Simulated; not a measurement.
# KC8: what a guessed cell relaxes into, part 2 of 2

Where does this trial cell of KC8 go when cell and atoms are let free?

DFT PBE, scalar-relativistic, plane waves, PAW.

### 4 Relaxation on the finer mesh

The end of the coarse run is made exact in the group found at a tolerance of 0.06 Å and reduced to its primitive cell.

input.yaml

```yaml
crystal:
  lattice:
    - [4.7094378581, 0.0, 0.0]
    - [0.0, 4.7094378581, 0.0]
    - [0.0, 0.0, 3.4352910605]
  atoms:
    - { symbol: K, position: [0.5, 0.5, 0.5] }
    - { symbol: C, position: [0.5, 0.0, 0.8000874828] }
    - { symbol: C, position: [0.0, 0.5, 0.8000874828] }
    - { symbol: C, position: [0.256703301, 0.0, 0.5] }
    - { symbol: C, position: [0.743296699, 0.0, 0.5] }
    - { symbol: C, position: [0.0, 0.256703301, 0.5] }
    - { symbol: C, position: [0.0, 0.743296699, 0.5] }
    - { symbol: C, position: [0.5, 0.0, 0.1999125172] }
    - { symbol: C, position: [0.0, 0.5, 0.1999125172] }
basis:
  ecutwfc: 420
kpoints:
  mp_grid: { grid: [8, 8, 12] }
hamiltonian:
  xc: pbe
scf:
  occupations: { method: gaussian, width: 0.1 }
output:
  forces: true
  stress: true
  eigenvalues: true
relax:
  adjacent_minimum: "off"
  f_tol: 0.01
  max_steps: 80
  cell: { stress_tol: 0.05 }
```

The run is started by

```sh
dft run input.yaml --threads 1 --pin off --max-ram 2048MiB --backend cpu --events-out ev --progress --plain --runs-dir out
```

Log:

```text
Warning: RAYON_NUM_THREADS=1 ignored (pool sized by the plan → 1); use --threads N
Engine: dft, aarch64-unknown-linux-gnu
Pseudopotentials: kind: paw
Pseudopotential: K, paw, valence charge 9, recommended cutoff 420 eV (normal), K.paw
Pseudopotential: C, paw, valence charge 4, recommended cutoff 420 eV (normal), C.paw
Functional definition: PBE
  parameter kappa = 0.804
  parameter beta = 0.06672455060314922
  exchange = pbe_x(kappa = kappa, mu = beta*pi^2/3)
  correlation = pbe_c(beta = beta)
Crystal: 9 atoms, lattice volume = 76.191 Å³
Basis set: ecut = 420 eV, 1491 PW (Γ), exchange–correlation on 64×64×48 points (8 copies of the dense FFT grid, shifted against one another)
Bands: 30, of which v1, the nominal top of the filled ones, is band 21 counted from 1 (20 counted from 0)
Symmetry: 16 space group operations
Space group: P4/mmm (ITA 123), of the structure as read, at distance tolerance 4.2e-5 Å
k-points: 105 of 768
Non-local potential: K, projectors of the file, l = 0: 3, l = 1: 2, l = 2: 2
Non-local potential: C, projectors of the file, l = 0: 2, l = 1: 2, l = 2: 1
PAW form: soft (Blöchl's): semilocal exchange-correlation on the pseudo side does not see the compensation charge
PAW one-centre angular grid: K, 110 points (default); XC on 64 Gauss nodes
PAW one-centre angular grid: C, 110 points (default); XC on 64 Gauss nodes
Initial density: superposition of atomic densities (neutral atoms: chi_scale 0, normalization atom), corrected by the library's trained network
Initial wavefunctions: pseudopotential atomic-orbital guess
Functional: x = pbe(κ = 0.804, μ = 0.2195149727645171), c = pbe(β = 0.06672455060314922)
SCF iter   1: F=—  HF=-3538.522521 eV  |F-HF|=—  |Δ(HF+E_count)|=         —  Δρ=1.19e-2  dr2=8.36e-2  ethr=1.77e-3  ⟨swp⟩=6.9  Hψ=16172  notcnv=0  defer=75
preconditioner: auto → LDOS  [metal: Δε(μ)=0.042 eV  Ē_g=15.125 eV  σ=0.100 eV  W_gap=0.23  n_scr=18 (ndim 8)  ℏωp=26.6 eV  f_vac=0.011  D(μ)=1.17/eV (n_scr^D=4)  β→1.0]
SCF iter   2: F=—  HF=-3538.503636 eV  |F-HF|=—  |Δ(HF+E_count)|=   1.89e-2  Δρ=2.69e-3  dr2=3.80e-3  ethr=2.04e-4  ⟨swp⟩=2.7  Hψ=6419  notcnv=0  defer=283
SCF iter   3: F=—  HF=-3538.503375 eV  |F-HF|=—  |Δ(HF+E_count)|=   2.61e-4  Δρ=8.39e-4  dr2=7.00e-4  ethr=9.26e-6  ⟨swp⟩=2.0  Hψ=4888  notcnv=0  defer=283
SCF iter   4: F=—  HF=-3538.503204 eV  |F-HF|=—  |Δ(HF+E_count)|=   1.71e-4  Δρ=1.81e-4  dr2=2.06e-5  ethr=1.71e-6  ⟨swp⟩=2.0  Hψ=4049  notcnv=0  defer=283
SCF iter   5: F=—  HF=-3538.503318 eV  |F-HF|=—  |Δ(HF+E_count)|=   1.14e-4  Δρ=3.58e-5  dr2=9.65e-7  ethr=5.03e-8  ⟨swp⟩=2.0  Hψ=4915  notcnv=0  defer=283
SCF iter   6: F=-3538.503318 eV  HF=-3538.503318 eV  |F-HF|=4.68e-9  |Δ(HF+E_count)|=   1.91e-7  Δρ=5.72e-6  dr2=1.82e-8  ethr=2.44e-10  ⟨swp⟩=11.9  Hψ=16857  notcnv=0
SCF 1 converged in 6 iterations: F = -3538.503318 eV  dr2 = 1.82e-8
relax step   1: F+E_penalty+E_count = -3538.50331771 eV  Δ(F+E_penalty+E_count) = +0.000e0 eV  max|allowed force component| = 6.258e-2 eV/Å  Δτ_max = 0.0000 Å  P = +0.155 GPa  Ω = 76.191 Å³  (6 SCF iters, dr2 threshold 1.00e-7 eV, accepted)
Crystal: 9 atoms, lattice volume = 76.203 Å³
Initial density: handed on by an earlier stage of this run
Initial wavefunctions: those handed on with the density
iter 1 solved again at ethr=7.74e-8 eV; its pass at ethr=3.10e-3 eV (dr2=3.17e-5 eV) is discarded
SCF iter   1: F=—  HF=-3538.503522 eV  |F-HF|=—  |Δ(HF+E_count)|=         —  Δρ=2.50e-4  dr2=3.56e-5  ethr=7.74e-8  ⟨swp⟩=3.4  Hψ=17043  notcnv=0
preconditioner: auto → LDOS  [metal: Δε(μ)=0.013 eV  Ē_g=15.136 eV  σ=0.100 eV  W_gap=0.07  n_scr=18 (ndim 8)  ℏωp=26.6 eV  f_vac=0.013  D(μ)=1.16/eV (n_scr^D=4)  β→1.0]
SCF iter   2: F=—  HF=-3538.503636 eV  |F-HF|=—  |Δ(HF+E_count)|=   1.14e-4  Δρ=1.05e-4  dr2=1.21e-5  ethr=7.74e-8  ⟨swp⟩=2.0  Hψ=4948  notcnv=0
SCF iter   3: F=-3538.503632 eV  HF=-3538.503632 eV  |F-HF|=1.02e-7  |Δ(HF+E_count)|=   3.64e-6  Δρ=1.52e-5  dr2=1.61e-7  ethr=2.20e-9  ⟨swp⟩=5.3  Hψ=14775  notcnv=0
SCF 2 converged in 3 iterations: F = -3538.503632 eV  dr2 = 1.61e-7
relax step   2: F+E_penalty+E_count = -3538.50363231 eV  Δ(F+E_penalty+E_count) = -3.146e-4 eV  max|allowed force component| = 1.817e-2 eV/Å  Δτ_max = 0.0008 Å  P = +0.083 GPa  Ω = 76.203 Å³  energy of the carried Pulay correction = -3.933e-5 eV  (3 SCF iters, dr2 threshold 9.00e-7 eV, accepted)
Crystal: 9 atoms, lattice volume = 76.227 Å³
iter 1 solved again at ethr=8.42e-9 eV; its pass at ethr=3.10e-3 eV (dr2=3.45e-6 eV) is discarded
SCF iter   1: F=—  HF=-3538.503457 eV  |F-HF|=—  |Δ(HF+E_count)|=         —  Δρ=6.79e-5  dr2=3.21e-6  ethr=8.42e-9  ⟨swp⟩=2.0  Hψ=15068  notcnv=0
preconditioner: auto → LDOS  [metal: Δε(μ)=0.012 eV  Ē_g=15.133 eV  σ=0.100 eV  W_gap=0.07  n_scr=18 (ndim 8)  ℏωp=26.6 eV  f_vac=0.013  D(μ)=1.16/eV (n_scr^D=4)  β→1.0]
SCF iter   2: F=—  HF=-3538.503574 eV  |F-HF|=—  |Δ(HF+E_count)|=   1.18e-4  Δρ=3.18e-5  dr2=8.56e-7  ethr=7.83e-9  ⟨swp⟩=2.0  Hψ=5197  notcnv=0
SCF iter   3: F=-3538.503574 eV  HF=-3538.503574 eV  |F-HF|=1.63e-8  |Δ(HF+E_count)|=   2.57e-7  Δρ=6.15e-6  dr2=2.70e-8  ethr=1.14e-10  ⟨swp⟩=3.8  Hψ=13303  notcnv=0
SCF 3 converged in 3 iterations: F = -3538.503574 eV  dr2 = 2.70e-8
relax step   3: F+E_penalty+E_count = -3538.50357414 eV  Δ(F+E_penalty+E_count) = +5.817e-5 eV  max|allowed force component| = 6.114e-3 eV/Å  Δτ_max = 0.0002 Å  P = +0.029 GPa  Ω = 76.227 Å³  energy of the carried Pulay correction = -1.208e-4 eV  (3 SCF iters, dr2 threshold 4.67e-8 eV, accepted)
Crystal: 9 atoms, lattice volume = 76.247 Å³
iter 1 solved again at ethr=4.93e-9 eV; its pass at ethr=3.10e-3 eV (dr2=2.02e-6 eV) is discarded
SCF iter   1: F=—  HF=-3538.503398 eV  |F-HF|=—  |Δ(HF+E_count)|=         —  Δρ=5.26e-5  dr2=1.85e-6  ethr=4.93e-9  ⟨swp⟩=2.0  Hψ=15224  notcnv=0
preconditioner: auto → LDOS  [metal: Δε(μ)=0.012 eV  Ē_g=15.131 eV  σ=0.100 eV  W_gap=0.07  n_scr=18 (ndim 8)  ℏωp=26.6 eV  f_vac=0.013  D(μ)=1.16/eV (n_scr^D=4)  β→1.0]
SCF iter   2: F=—  HF=-3538.503516 eV  |F-HF|=—  |Δ(HF+E_count)|=   1.18e-4  Δρ=2.02e-5  dr2=3.10e-7  ethr=4.51e-9  ⟨swp⟩=2.0  Hψ=5197  notcnv=0
SCF iter   3: F=—  HF=-3538.503516 eV  |F-HF|=—  |Δ(HF+E_count)|=   8.86e-8  Δρ=4.89e-6  dr2=1.79e-8  ethr=7.55e-10  ⟨swp⟩=2.0  Hψ=5073  notcnv=0
SCF iter   4: F=-3538.503516 eV  HF=-3538.503516 eV  |F-HF|=4.23e-11  |Δ(HF+E_count)|=   4.09e-9  Δρ=6.55e-7  dr2=2.34e-10  ethr=1.71e-11  ⟨swp⟩=4.9  Hψ=10312  notcnv=0
SCF 4 converged in 4 iterations: F = -3538.503516 eV  dr2 = 2.34e-10
relax step   4: F+E_penalty+E_count = -3538.50351611 eV  Δ(F+E_penalty+E_count) = +5.802e-5 eV  max|allowed force component| = 2.141e-3 eV/Å  Δτ_max = 0.0002 Å  P = -0.011 GPa  Ω = 76.247 Å³  energy of the carried Pulay correction = -1.846e-4 eV  (4 SCF iters, dr2 threshold 7.02e-9 eV, accepted)
Initial wavefunctions: pseudopotential atomic-orbital guess (no wavefunctions were taken with the density)
iter 1 solved again at ethr=8.56e-8 eV; its pass at ethr=3.10e-3 eV (dr2=3.51e-5 eV) is discarded
SCF iter   1: F=—  HF=-3538.503628 eV  |F-HF|=—  |Δ(HF+E_count)|=         —  Δρ=7.62e-6  dr2=5.34e-9  ethr=8.56e-8  ⟨swp⟩=3.3  Hψ=24444  notcnv=0
eigensolver tolerance schedule: the retry pair's looser diagonalisation over-reported the residual by 6566.56 of it (diagonalisation noise at 0.22 of the residual, at the tolerance the schedule requests for it); recorded, not acted on — ethr = c·dr2/N_el stays at c = 1.0e-1
SCF iter   2: F=—  HF=-3538.503746 eV  |F-HF|=—  |Δ(HF+E_count)|=   1.18e-4  Δρ=1.69e-6  dr2=6.23e-10  ethr=1.30e-11  ⟨swp⟩=3.2  Hψ=7494  notcnv=0
SCF iter   3: F=-3538.503746 eV  HF=-3538.503746 eV  |F-HF|=1.56e-10  |Δ(HF+E_count)|=   2.66e-9  Δρ=4.19e-7  dr2=3.91e-11  ethr=1.00e-12  ⟨swp⟩=9.1  Hψ=15768  notcnv=0
SCF 5 converged in 3 iterations: F = -3538.503746 eV  dr2 = 3.91e-11
relax step   5: F+E_penalty+E_count = -3538.50374634 eV  Δ(F+E_penalty+E_count) = -2.302e-4 eV  max|allowed force component| = 2.121e-3 eV/Å  Δτ_max = 0.0000 Å  P = -0.008 GPa  Ω = 76.247 Å³  stress off target by 4.28e-2 GPa  SCF on the basis re-selected at this cell (its energy is not comparable with the rows above)  (3 SCF iters)
basis re-selected at this cell: Δ(F+E_penalty+E_count) = -2.302e-4 eV, ΔP = +0.003 GPa vs the last step (what re-selecting the basis moved, of the pressure what is left beyond the Pulay correction that the steps carried, after the strain that the cell walked since its last selection, with what the two solves' SCF thresholds leave and, on support functions, any second-order correction that the steps lacked; it is no measure of the basis error at this ecutwfc). This SCF's stress stands 4.28e-2 GPa from its target on what of the cell is left free (relax.cell.stress_tol is 5.00e-2 GPa) and its largest allowed force component is 2.12e-3 eV/Å (relax.f_tol is 1.00e-2 eV/Å): within both
SCF converged after 3 iterations
Free energy (F): -3538.503746 eV
Harris-Foulkes:  -3538.503746 eV  (|F-HF|=1.56e-10)
Internal energy: -3538.497932 eV  (E = F + TS)
E sigma→0 (E₀):  -3538.500839 eV
Entropy (-TS):   -0.005814 eV (-0.646 meV/atom)
Fermi energy:    11.028262 eV
--- Per-component energies (eV) ---
  E_band       = -10.919155
  E_kinetic    = 977.096354
  E_local      = -1218.196532  (includes V_loc(G=0)·N_el)
  E_nonlocal   = 226.711687
  E_hartree    = 363.560101
  E_xc         = -520.742023
  E_vxc        = -643.112252  (∫ρ·V_xc dr)
  E_paw        = -1574.310104  (= ΣΔE_a)
  E_vpaw       = -80.538738  (= ΣTr[D̂ρ^β])
  E_aug_tail   = 0.000059  (compensation charges beyond the density's cutoff)
  E_ewald      = -1792.617473
  E_smearing   = -0.005814  (= −TS)
  E_closure    = 0.000000  (closes the sum)
  Σ components = -3538.503746   (vs F -3538.503746, Δ=0.00e0)
--- Forces (eV/Å), atoms counted from 1 ---
  atom   1  K     -0.00000000     0.00000000     0.00000000
  atom   2  C      0.00000000     0.00000000     0.00001778
  atom   3  C      0.00000000     0.00000000     0.00001778
  atom   4  C      0.00212071     0.00000000     0.00000000
  atom   5  C     -0.00212071     0.00000000     0.00000000
  atom   6  C      0.00000000     0.00212071     0.00000000
  atom   7  C      0.00000000    -0.00212071     0.00000000
  atom   8  C      0.00000000     0.00000000    -0.00001778
  atom   9  C      0.00000000     0.00000000    -0.00001778
  max |Σ_I F_I| component: 2.95e-17 eV/Å
--- Stress (GPa, compression-positive) ---
        0.009199       0.000000       0.000000
        0.000000       0.009199       0.000000
        0.000000       0.000000      -0.042804
  P = ⅓ Tr σ = -0.0081 GPa (-0.081 kbar)
--- Band table (eV; the first three rows and the last of 105) ---
  k-point 0: bands = ["-19.7849", "-9.2545", "-7.5962", "-4.5209", "-4.5209", "-3.1722", "-2.4371", "-1.7198", "-1.7198", "-0.5788", "-0.5214", "1.2969", "2.9267", "4.4419", "4.9000", "4.9000", "5.8341", "5.8341", "8.0766", "8.0766", "12.6066", "12.6066", "14.0569", "14.1485", "15.4611", "15.4611", "16.6805", "17.0231", "17.0231", "17.3840"]
  k-point 1: bands = ["-19.7799", "-9.2068", "-7.5429", "-4.4989", "-4.4989", "-3.3312", "-2.4342", "-1.6830", "-1.6830", "-0.9125", "-0.8914", "1.7845", "3.3436", "4.4583", "4.9230", "4.9230", "5.5545", "5.5545", "8.1802", "8.1802", "12.3659", "12.3659", "13.8118", "14.3259", "15.6854", "15.6854", "16.7045", "17.3365", "17.3365", "17.3947"]
  k-point 2: bands = ["-19.7661", "-9.0669", "-7.3854", "-4.4377", "-4.4377", "-3.7673", "-2.4815", "-1.6829", "-1.5757", "-1.5757", "-1.3657", "2.7066", "4.2628", "4.5031", "4.7207", "4.7207", "5.2102", "5.2102", "8.2751", "8.2751", "11.8800", "11.8800", "13.3484", "14.8143", "16.2995", "16.2995", "16.7719", "17.4235", "18.0369", "18.0369"]
  k-point 104: bands = ["-19.6806", "-7.6765", "-7.6765", "-5.5756", "-4.7264", "-4.7264", "-3.8110", "-2.4627", "-2.4627", "0.8924", "2.0434", "2.8197", "3.6219", "3.6219", "4.3013", "4.3807", "6.3361", "6.3361", "6.3782", "7.8634", "8.0056", "14.3375", "14.9336", "15.5024", "15.5024", "16.0712", "16.0712", "17.0177", "17.0177", "18.3955"]
--- Relaxed structure (4 steps of the walk, 4 accepted, 1 SCFs on fresh bases) ---
  F+E_penalty+E_count = -3538.50374634 eV   max|allowed force component| = 2.121e-3 eV/Å   (the final SCF, on the basis selected at the relaxed cell)
  cell:  # Å, volume = 76.2465 Å³
    - [4.708521692689777, 0.0, 0.0]
    - [0.0, 4.708521692689777, 0.0]
    - [0.0, 0.0, 3.4391483638657956]
  atoms:
    - { symbol: K, position: [0.5000000000000001, 0.5000000000000001, 0.5] }
    - { symbol: C, position: [0.5000000000000001, 2.55798912064946e-21, 0.800337557261497] }
    - { symbol: C, position: [3.1974864008118492e-21, 0.5000000000000001, 0.800337557261497] }
    - { symbol: C, position: [0.25694164343848525, 2.5579891206494584e-21, 0.5] }
    - { symbol: C, position: [0.7430583565615149, 2.55798912064946e-21, 0.5] }
    - { symbol: C, position: [3.1974864008118172e-21, 0.25694164343848525, 0.5] }
    - { symbol: C, position: [3.1974864008118172e-21, 0.7430583565615149, 0.5] }
    - { symbol: C, position: [0.5000000000000001, 2.5579891206494607e-21, 0.19966244273850314] }
    - { symbol: C, position: [3.1974864008118492e-21, 0.5000000000000001, 0.19966244273850314] }
```

It took 61 s on 1 thread of Arm Neoverse V1, shared host; peak memory 0.45 GiB.

The steps of the relaxation:

| step | E - E(step 1) (eV/cell) | largest force component (eV/Å) | pressure (GPa) | volume (Å³) |
| --- | --- | --- | --- | --- |
| 1 | 0.0000 | 0.0626 | 0.16 | 76.19 |
| 2 | -0.0003 | 0.0182 | 0.08 | 76.20 |
| 3 | -0.0003 | 0.0061 | 0.03 | 76.23 |
| 4 | -0.0002 | 0.0021 | -0.01 | 76.25 |
| 5 | -0.0004 | 0.0021 | -0.01 | 76.25 |

Step 1 is the start. Step 5 repeats the geometry before it on a plane-wave basis chosen anew for that cell, so its energy need not be comparable with the rows above.

|  | before | after | change |
| --- | --- | --- | --- |
| a (Å) | 4.709 | 4.709 | 0.0 % |
| b (Å) | 4.709 | 4.709 | 0.0 % |
| c (Å) | 3.435 | 3.439 | +0.1 % |
| volume (Å³/atom) | 8.47 | 8.47 | +0.1 % |
| shortest distance (Å) | 1.374 | 1.373 | 0.0 % |
| space group (0.01 Å) | P4/mmm | P4/mmm | same |

Forces and stress were held to the start's 16 operations: a distortion of lower symmetry was not tested.

### 5 Summary of results

What follows sums up all 2 parts. Changes of volume or cell count from the first structure of part 1.

| quantity | value |
| --- | --- |
| symmetry at the end (tolerance 0.05 Å) | space group P4/mmm (No. 123) |
| conventional cell | a = 4.709 Å, b = 4.709 Å, c = 3.439 Å, α = 90.00°, β = 90.00°, γ = 90.00° |
| volume | 8.47 Å³/atom |
| energy over the elements | +0.76 eV/atom |
| gap on the mesh | none (metal) |

What this shows: The space group P4/mmm (No. 123) is kept, and the volume per atom grows by 24.9 % from the first guess. The formation energy is positive, so the separate elements lie lower. No finished test with a distortion of lower symmetry is shown, so the end may be a saddle point.
